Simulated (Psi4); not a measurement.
# CHBrF2 (bromodifluoromethane): M06-L/cc-pVTZ (sweep point 2)

What is the vertical ionisation energy of CHBrF2 (bromodifluoromethane) at M06-L/cc-pVTZ (sweep point 2)? 

The results are computed with Psi4 1.11.

**1. Starting point**

The species is CHBrF2 (5 atoms), meant as a singlet with charge 0. As SMILES, `FC(F)Br`. The coordinates come from a PBE0-D4/def2-TZVP relaxation.

Bond lengths: F1–C2 1.332 Å, C2–F3 1.332 Å, C2–Br4 1.938 Å, C2–H5 1.090 Å. Angles: F1–C2–F3 108.5°, F1–C2–Br4 109.7°, F3–C2–Br4 109.7°, F1–C2–H5 110.3°, F3–C2–H5 110.3°, Br4–C2–H5 108.2°.

**2. A single-point energy at M06-L/cc-pVTZ (sweep point 2)**

Contents of job.py:

```python
import psi4

psi4.set_memory(1600000000)
psi4.set_num_threads(1)
psi4.set_output_file('chbrf2.out', False)

molecule = psi4.geometry("""
F      0.174340    -0.623850     1.201130
C      0.141760     0.019230     0.034970
F      0.707870    -0.753840    -0.890480
Br    -1.695370     0.389750    -0.456680
H      0.671400     0.968700     0.111060
units angstrom
symmetry c1
""")

psi4.set_options({
    'puream': True,
    'scf_type': 'pk',
    'dft_radial_points': 99,
    'dft_spherical_points': 590,
})

energy_value = psi4.energy('m06-l/cc-pVTZ', molecule=molecule)
print(f'total energy {energy_value:.8f} hartree = {energy_value * 27.211386:.5f} eV')
```

Launch:

```console
$ python job.py
```

chbrf2.out, shortened:

```text
[...]
  Running in c1 symmetry.
[...]
  Nuclear repulsion =  258.805637758764249
[...]
  Multiplicity = 1
[...]
  Nalpha       = 30
  Nbeta        = 30
[...]
    Number of basis functions: 147
[...]
   @RKS iter   1: -2812.25009493297011   -1.32270e+00   8.36185e-03 ADIIS/DIIS
[...]
   @RKS iter   9: -2812.53462343058345   -6.11553e-08   2.83991e-07 DIIS
[...]
    Orbital Energies [Eh]
    ---------------------
    Doubly Occupied:
       1A   -482.146607     2A    -62.403131     3A    -56.109080
       4A    -56.105079     5A    -56.105050     6A    -24.547984
       7A    -24.547980     8A    -10.270608     9A     -8.714705
      10A     -6.488190    11A     -6.474320    12A     -6.474201
      13A     -2.560153    14A     -2.557101    15A     -2.557001
      16A     -2.546609    17A     -2.546607    18A     -1.274618
      19A     -1.216777    20A     -0.779174    21A     -0.659723
      22A     -0.546894    23A     -0.546765    24A     -0.499082
      25A     -0.412290    26A     -0.401348    27A     -0.390995
      28A     -0.327205    29A     -0.280970    30A     -0.280589
[...]
  @RKS Final Energy: -2812.53462343058345
   => Energetics <=
    Nuclear Repulsion Energy =            258.8056377587642487
    One-Electron Energy =               -4428.3921956244093963
    Two-Electron Energy =                1475.0247248277307790
    DFT Exchange-Correlation Energy =    -117.9727903926695660
    Empirical Dispersion Energy =           0.0000000000000000
    VV10 Nonlocal Energy =                  0.0000000000000000
    Total Energy =                      -2812.5346234305834514
[...]
 Multipole Moments:
 ------------------------------------------------------------------------------------
     Multipole            Electronic (a.u.)      Nuclear  (a.u.)        Total (a.u.)
 ------------------------------------------------------------------------------------
 L = 1.  Multiply by 2.5417464519 to convert [e a0] to [Debye]
 Dipole X            :         -5.5583967            5.8091843            0.2507876
 Dipole Y            :          1.0932301           -0.6585486            0.4346815
 Dipole Z            :         -1.4857679            1.5227463            0.0369784
 Magnitude           :                                                    0.5031996
[...]
```

Standard output:

```text
total energy -2812.53462343 hartree = -76532.96528 eV
```

Run time: 97 s. Hardware: 1 thread of Intel Xeon at 2.70GHz, shared host; peak memory 2 GiB.

**3. The doublet cation**

Contents of chbrf2.py:

```python
import psi4

psi4.set_memory(1600000000)
psi4.set_num_threads(1)
psi4.core.set_output_file('output.dat', False)

molecule = psi4.geometry("""
1 2
F      0.174340    -0.623850     1.201130
C      0.141760     0.019230     0.034970
F      0.707870    -0.753840    -0.890480
Br    -1.695370     0.389750    -0.456680
H      0.671400     0.968700     0.111060
symmetry c1
""")

psi4.set_options({
    'basis': 'cc-pVTZ',
    'reference': 'uks',
    'puream': True,
    'scf_type': 'pk',
    'dft_radial_points': 99,
    'dft_spherical_points': 590,
    'maxiter': 100,
})

result, w = psi4.energy("m06-l", return_wfn=True)
print('E =', round(result, 9))
```

Launch:

```console
$ python chbrf2.py
```

output.dat, shortened:

```text
[...]
  Running in c1 symmetry.
[...]
  Nuclear repulsion =  258.805637758764249
[...]
  Multiplicity = 2
[...]
  Nalpha       = 30
  Nbeta        = 29
[...]
    Number of basis functions: 147
[...]
   @UKS iter   1: -2811.92383843751486   -9.96439e-01   7.48876e-03 ADIIS/DIIS
[...]
   @UKS iter  10: -2812.12493871358402   -5.08458e-08   5.55543e-07 DIIS
[...]
   @S^2 Observed:                7.549390524E-01
[...]
    Orbital Energies [Eh]
    ---------------------
    Alpha Occupied:
       1A   -482.503424     2A    -62.756499     3A    -56.464643
       4A    -56.460978     5A    -56.457129     6A    -24.785451
       7A    -24.785423     8A    -10.514811     9A     -9.066113
      10A     -6.840600    11A     -6.832313    12A     -6.818845
      13A     -2.914706    14A     -2.914332    15A     -2.904188
      16A     -2.897956    17A     -2.895854    18A     -1.506609
      19A     -1.447933    20A     -1.104924    21A     -0.906906
      22A     -0.776783    23A     -0.776220    24A     -0.758512
      25A     -0.656712    26A     -0.640576    27A     -0.626219
      28A     -0.611196    29A     -0.589745    30A     -0.572906
    Alpha Virtual:
[...]
  @UKS Final Energy: -2812.12493871358402
   => Energetics <=
    Nuclear Repulsion Energy =            258.8056377587642487
    One-Electron Energy =               -4410.5258577068962040
    Two-Electron Energy =                1457.2363314568401620
    DFT Exchange-Correlation Energy =    -117.6410502222924208
    Empirical Dispersion Energy =           0.0000000000000000
    VV10 Nonlocal Energy =                  0.0000000000000000
    Total Energy =                      -2812.1249387135840152
[...]
 Multipole Moments:
 ------------------------------------------------------------------------------------
     Multipole            Electronic (a.u.)      Nuclear  (a.u.)        Total (a.u.)
 ------------------------------------------------------------------------------------
 L = 1.  Multiply by 2.5417464519 to convert [e a0] to [Debye]
 Dipole X            :         -6.0863624            5.8091843           -0.2771782
 Dipole Y            :          1.4437725           -0.6585486            0.7852239
 Dipole Z            :         -1.6424678            1.5227463           -0.1197215
 Magnitude           :                                                    0.8412714
[...]
```

Standard output:

```text
E = -2812.124938714
```

Run time: 2 min. Hardware: 1 thread of Intel Xeon at 2.70GHz, shared host; peak memory 2 GiB.

**4. Results**

At M06-L/cc-pVTZ (sweep point 2):

| quantity | value |
| --- | --- |
| singlet CHBrF2: total energy | -2812.53462 Eh |
| singlet CHBrF2: dipole moment | 1.28 D |
| singlet CHBrF2: HOMO energy | -7.64 eV |
| singlet CHBrF2: LUMO energy | -1.07 eV |
| singlet CHBrF2: HOMO–LUMO gap | 6.56 eV |
| doublet cation: total energy | -2812.12494 Eh |
| doublet cation: HOMO energy (highest over α and β) | -15.34 eV |
| doublet cation: LUMO energy (lowest over α and β) | -14.72 eV |
| doublet cation: ⟨S²⟩ | 0.755 |
| vertical ionisation energy (to the doublet cation) | 11.148 eV |

**Reading.** The vertical ionisation energy comes to 11.15 eV (1076 kJ/mol). −ε(HOMO) before ionisation, 7.64 eV, is 3.51 eV below this ionisation energy.
